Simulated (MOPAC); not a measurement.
**GaPH3F3 (SMILES [F][Ga-]([F])([F])[PH3+]) at PM7-HH**

What is the vertical ionisation energy of GaPH3F3 at PM7-HH? 

The calculation is run with MOPAC 23.2.5.

23 further runs of the same task are left out: 23 set aside as unsound or not needed.

## 1. The structure to begin with

GaPH3F3: 8 atoms, total charge 0, spin state singlet. SMILES: `[F][Ga-]([F])([F])[PH3+]`. Geometry: optimised at PM7-HH.

Bond lengths: F1–Ga2 1.757 Å, Ga2–F3 1.757 Å, Ga2–F4 1.757 Å, P5–H6 1.477 Å, P5–H7 1.477 Å, P5–H8 1.477 Å. Angles: F1–Ga2–F3 118.4°, F1–Ga2–F4 118.6°, F3–Ga2–F4 118.4°, H6–P5–H7 106.0°, H6–P5–H8 106.0°, H7–P5–H8 106.0°.

## 2. The harmonic vibrations at PM7-HH

Contents of f3gah3p.mop:

```
SINGLET CHARGE=0 FORCE THERMO PM7-HH AUX(PRECISION=6) THREADS=1
job F3GaH3P

F     -0.120094 +1    -2.091224 +1     1.291212 +1
Ga     0.820672 +1    -1.293475 +1     0.039273 +1
F      2.363557 +1    -0.577646 +1     0.481849 +1
F      0.568022 +1    -1.769013 +1    -1.633693 +1
P     -0.718362 +1     1.182781 +1    -0.056073 +1
H     -1.844703 +1     1.194046 +1     0.898991 +1
H     -1.309794 +1     1.436350 +1    -1.385311 +1
H      0.095486 +1     2.373676 +1     0.260903 +1
```

Started as:

```sh
mopac f3gah3p.mop
```

f3gah3p.out:

```text
MOPAC v23.2.5
PM7-HH CALCULATION RESULTS
[...]
           Empirical Formula: H3 F3 Ga P  =     8 atoms
      MOLECULAR POINT GROUP   :   C3v
[...]
 DIPOLE           X         Y         Z       TOTAL
 POINT-CHG.     0.853    -1.437    -6.583     6.792
 HYBRID         0.045    -0.076    -0.343     0.355
 SUM            0.898    -1.513    -6.926     7.146
          GRADIENT NORM =   0.13892
[...]
          ZERO POINT ENERGY      20.891 KCAL/MOL
[...]
 FREQUENCY            33.35         P 5 -- H 7         +33.3% (999.0%)      0.0%
[...]
 FREQUENCY            51.43         Ga2 -- P 5         +27.6% (443.7%)      0.0%
[...]
 FREQUENCY          1046.20         P 5 -- H 6         +32.5% ( 49.9%)      4.1%
[...]
 FREQUENCY          1283.55         P 5 -- H 6         +55.8% ( 56.8%)      0.2%
[...]
 FREQUENCY          2318.83         P 5 -- H 8         +33.3% ( 57.8%)     99.9%
[...]
 FREQUENCY          2369.34         P 5 -- H 6         +62.3% ( 78.6%)     99.2%
[...]
   TEMP. (K)   PARTITION FUNCTION   H.O.F.    ENTHALPY  HEAT CAPACITY ENTROPY
                                   KCAL/MOL   CAL/MOLE    CAL/K/MOL  CAL/K/MOL
 298.00  VIB.     0.2933D+04                  3744.8203    19.0208    28.4316
         ROT.     0.1171D+06                   888.2803     2.9808    26.1724
         INT.     0.3433D+09                  4633.1006    22.0016    54.6040
         TRA.     0.1970D+28                  1480.4672     4.9680    41.1303
         TOT.                     -202.951    6113.5678    26.9696    95.7343
 200.00  VIB.     0.3009D+03                  2037.2856    15.7308    21.5270
         ROT.     0.6436D+05                   596.1613     2.9808    24.9837
[...]
           FORCE CONSTANT IN CARTESIAN COORDINATES (Millidynes/A)
    ATOM   CHEMICAL       X               Y               Z
   NUMBER   SYMBOL  FORCE CONSTANT  FORCE CONSTANT  FORCE CONSTANT
      1       F        5.229238        0.124233        0.080585
      2      Ga        7.888926        7.677729        1.139804
      3       F        1.275305        4.078153        0.080598
      4       F        1.280811        3.368933        0.784313
      5       P        4.657809        4.615702        3.312222
      6       H        2.580115        0.568250        0.955989
      7       H        1.232851        2.470123        0.401379
      8       H        1.229976        1.919130        0.955248
[...]
 * JOB ENDED NORMALLY *
[...]
```

It took 0.18 s on 1 thread of Arm Neoverse N1, shared host.

## 3. The doublet cation: the energy at PM7-HH

Contents of run.mop:

```
pm7-hh uhf disp doublet 1scf charge=1 aux(precision=6) threads=1
F3GaH3P energy

F     -0.120094 +1    -2.091224 +1     1.291212 +1
Ga     0.820672 +1    -1.293475 +1     0.039273 +1
F      2.363557 +1    -0.577646 +1     0.481849 +1
F      0.568022 +1    -1.769013 +1    -1.633693 +1
P     -0.718362 +1     1.182781 +1    -0.056073 +1
H     -1.844703 +1     1.194046 +1     0.898991 +1
H     -1.309794 +1     1.436350 +1    -1.385311 +1
H      0.095486 +1     2.373676 +1     0.260903 +1
```

Started as:

```sh
mopac run.mop
```

run.out:

```text
MOPAC v23.2.5
PM7-HH CALCULATION RESULTS
[...]
           Empirical Formula: H3 F3 Ga P  =     8 atoms
      MOLECULAR POINT GROUP   :   C3v
[...]
     SCF FIELD WAS ACHIEVED
[...]
                              SUM =         67.37026 KCAL/MOL = FINAL HEAT OF FORMATION
          TOTAL ENERGY            =      -1663.54564 EV
          ELECTRONIC ENERGY       =      -3500.56039 EV
          CORE-CORE REPULSION     =       1837.01475 EV
          COSMO AREA              =        133.88 SQUARE ANGSTROMS
          COSMO VOLUME            =        119.55 CUBIC ANGSTROMS
          IONIZATION POTENTIAL    =         16.633748 EV
          ALPHA SOMO LUMO (EV)    =        -16.634 -5.213
          BETA  SOMO LUMO (EV)    =        -17.525-11.588
          NO. OF ALPHA ELECTRONS  =         16
          NO. OF BETA  ELECTRONS  =         15
          MOLECULAR WEIGHT        =        160.7277         POINT GROUP:  C3v
[...]
                             CARTESIAN COORDINATES
   1    F       -0.120094000    -2.091224000     1.291212000
   2   Ga        0.820672000    -1.293475000     0.039273000
   3    F        2.363557000    -0.577646000     0.481849000
   4    F        0.568022000    -1.769013000    -1.633693000
   5    P       -0.718362000     1.182781000    -0.056073000
   6    H       -1.844703000     1.194046000     0.898991000
   7    H       -1.309794000     1.436350000    -1.385311000
   8    H        0.095486000     2.373676000     0.260903000
           Empirical Formula: H3 F3 Ga P  =     8 atoms
      MOLECULAR POINT GROUP   :   C3v
[...]
              NET ATOMIC CHARGES AND DIPOLE CONTRIBUTIONS
  ATOM NO.   TYPE          CHARGE      No. of ELECS.   s-Pop       p-Pop       d-Pop
    1          F          -0.287201        7.2872     1.96795     5.31925
    2         Ga           0.850641        2.1494     1.07211     1.07725
    3          F          -0.287466        7.2875     1.96794     5.31953
    4          F          -0.286888        7.2869     1.96796     5.31893
    5          P           0.354267        4.6457     1.74393     2.86635     0.03545
    6          H           0.218880        0.7811     0.78112
    7          H           0.218869        0.7811     0.78113
    8          H           0.218897        0.7811     0.78110
 DIPOLE           X         Y         Z       TOTAL
 POINT-CHG.    -7.515    12.078    -0.469    14.233
 HYBRID         0.387    -0.623     0.023     0.734
 SUM           -7.129    11.455    -0.446    13.500
[...]
                    (S**2)  =    0.753507
[...]
 * JOB ENDED NORMALLY *
[...]
```

Run time: 0.04 s. Hardware: 1 thread of Arm Neoverse N1, shared host.

## 4. Summary of results

At PM7-HH:

| quantity | value |
| --- | --- |
| run 2, PM7-HH: heat of formation | -203.0 kcal/mol |
| doublet cation: total energy | -61.13417 Eh |
| doublet cation: HOMO energy (over α and β) | -16.63 eV |
| doublet cation: dispersion energy | -1.78 kJ/mol |
| doublet cation: heat of formation | 67.4 kcal/mol |
| doublet cation: ⟨S²⟩ | 0.754 |
| vertical ionisation energy (to the doublet cation) | 11.722 eV |

Removing an electron at fixed nuclei costs 11.72 eV (1131 kJ/mol).
